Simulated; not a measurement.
# GeH7N3: atomisation energy in Python

How much energy holds GeH7N3 together? The task is an atomisation energy, for GeH7N3. SMILES: [NH2][GeH]([NH2])[NH2].

Computed with an electronic-structure code, driven from Python. Level of theory: CAM-B3LYP/6-31G*.

### Step 1. The structure

Bond lengths: N1–Ge2 1.799 Å, Ge2–N3 1.855 Å, Ge2–N4 1.891 Å, N1–H5 1.084 Å, N1–H6 1.085 Å, Ge2–H7 1.574 Å, N3–H8 1.107 Å, N3–H9 1.085 Å, N4–H10 1.015 Å, N4–H11 1.105 Å. Angles (14 of 15 angles, heavy atoms first): N1–Ge2–N3 108.3°, N1–Ge2–N4 110.9°, N3–Ge2–N4 110.1°, N1–Ge2–H7 110.7°, N3–Ge2–H7 110.0°, N4–Ge2–H7 106.8°, Ge2–N1–H5 109.3°, Ge2–N1–H6 109.5°, Ge2–N3–H8 104.1°, Ge2–N3–H9 107.8°, Ge2–N4–H10 104.8°, Ge2–N4–H11 101.1°, H5–N1–H6 102.5°, H8–N3–H9 103.3°.

No structure file is read: the coordinates are typed or built in the script.

### Step 2. The code

The input, geh7n3_tae.py:

```python
from collections import Counter
from dataclasses import dataclass

import dft as az


@dataclass(frozen=True)
class Options:
    basis: str = "6-31G*"
    xc: str = "cam_b3lyp"


opts = Options()


def energy(molecule, charge=0, unpaired=0):
    calc = molecule.calculation().basis(gaussian=opts.basis).functional(opts.xc)
    if charge:
        calc = calc.charge(charge)
    if unpaired:
        calc = calc.spin("collinear", total=unpaired)
    report = calc.run(threads=1, backend="cpu").report
    if report["published_state_doubts"]:
        print("  doubts:", report["published_state_doubts"])
    return report["free_energy_ev"]

GEOMETRY = """
N    -1.35670    0.81310   -0.39860
Ge    0.23560    0.13160    0.08610
N    -0.03070   -1.00070    1.53140
N     1.02710   -0.81720   -1.34480
H    -1.21400    1.51430   -1.21220
H    -1.73660    1.44830    0.39520
H     1.23720    1.28030    0.47970
H     0.99000   -1.32250    1.81340
H    -0.34280   -0.39420    2.37460
H     1.02410   -0.16360   -2.12170
H     0.23230   -1.54640   -1.58270
"""


def main() -> None:
    molecule = az.Crystal.molecule()
    for line in GEOMETRY.strip().splitlines():
        symbol, *xyz = line.split()
        molecule = molecule.atom(symbol, [float(v) for v in xyz])

    unpaired = {"N": 3, "Ge": 2, "H": 1}
    counts = Counter(site.symbol for site in molecule.cartesian_sites)
    atom_energy = {s: energy(az.Crystal.molecule().atom(s, (0, 0, 0)), 0, unpaired[s]) for s in counts}
    whole = energy(molecule, 0, 0)
    for s, e in atom_energy.items():
        print(f"{s:2s} x{counts[s]}  {e:14.5f} eV")
    print(f"GeH7N3: {whole:.5f} eV")
    split = sum(counts[s] * e for s, e in atom_energy.items()) - whole
    print(f"atomisation energy (no zero-point term): {split:.3f} eV, {split / sum(counts.values()):.3f} eV an atom")


if __name__ == "__main__":
    main()
```

### Step 3. The input behind the calls

The package turns the script's settings into the engine's input (first run):

```yaml
crystal:
  periodic: [false, false, false]
  atoms:
    - { symbol: "N", position_ang: [0.0, 0.0, 0.0] }
basis:
  gaussian:
    orbitals: "6-31G*"
hamiltonian:
  xc: cam_b3lyp
magnetization:
  spin_polarized: true
  initial_magnetization: 3.0
```

### Step 4. The run

On the command line:

```
$ python geh7n3_tae.py
```

Output:

```text
N  x3     -1484.73526 eV
Ge x1    -56511.63778 eV
H  x7       -13.51936 eV
GeH7N3: -61095.57352 eV
atomisation energy (no zero-point term): 35.094 eV, 3.190 eV an atom
```

It took 6.4 s on 1 thread of Arm Neoverse V1, shared host; peak memory 0.28 GiB.

### Step 5. Inputs of later runs

The engine's inputs for the other runs:

Run 2, against run 1:

```diff
@@ -4 +4 @@
-    - { symbol: "N", position_ang: [0.0, 0.0, 0.0] }
+    - { symbol: Ge, position_ang: [0.0, 0.0, 0.0] }
@@ -12 +12 @@
-  initial_magnetization: 3.0
+  initial_magnetization: 2.0
```

Run 3, against run 1:

```diff
@@ -4 +4 @@
-    - { symbol: "N", position_ang: [0.0, 0.0, 0.0] }
+    - { symbol: H, position_ang: [0.0, 0.0, 0.0] }
@@ -12 +12 @@
-  initial_magnetization: 3.0
+  initial_magnetization: 1.0
```

Run 4, against run 1:

```diff
@@ -4 +4,11 @@
-    - { symbol: "N", position_ang: [0.0, 0.0, 0.0] }
+    - { symbol: "N", position_ang: [-1.3567, 0.8131, -0.3986] }
+    - { symbol: Ge, position_ang: [0.2356, 0.1316, 0.0861] }
+    - { symbol: "N", position_ang: [-0.0307, -1.0007, 1.5314] }
+    - { symbol: "N", position_ang: [1.0271, -0.8172, -1.3448] }
+    - { symbol: H, position_ang: [-1.214, 1.5143, -1.2122] }
+    - { symbol: H, position_ang: [-1.7366, 1.4483, 0.3952] }
+    - { symbol: H, position_ang: [1.2372, 1.2803, 0.4797] }
+    - { symbol: H, position_ang: [0.99, -1.3225, 1.8134] }
+    - { symbol: H, position_ang: [-0.3428, -0.3942, 2.3746] }
+    - { symbol: H, position_ang: [1.0241, -0.1636, -2.1217] }
+    - { symbol: H, position_ang: [0.2323, -1.5464, -1.5827] }
@@ -10,3 +19,0 @@
-magnetization:
-  spin_polarized: true
-  initial_magnetization: 3.0
```

### Step 6. The engine's runs

One row for each of the 4 runs:

```csv
run,system,unpaired or total moment,energy (eV),<S²>,SCF cycles,CPU time (s)
1,N,3,-1484.7353,3.75,10,0.17
2,Ge,2,-56511.6378,2.00,12,0.72
3,H,1,-13.5194,0.75,8,0.08
4,GeH7N3,not set,-61095.5735,0.00,18,5
```

Totals carry meaning only in balanced differences at one level of theory.

### Step 7. What came out

| quantity | value |
| --- | --- |
| atomisation energy, no zero point | 35.094 eV |
| runs compared | 4 |

Zero-point motion and spin-orbit terms of the atoms are left out, and both would lower it. 35.094 eV from the electronic energies, without the zero-point term. The geometry is a force-field or estimated start, not a minimum of this method, and the basis set is short of its limit. All parts are taken at fixed geometry, without zero-point energy.
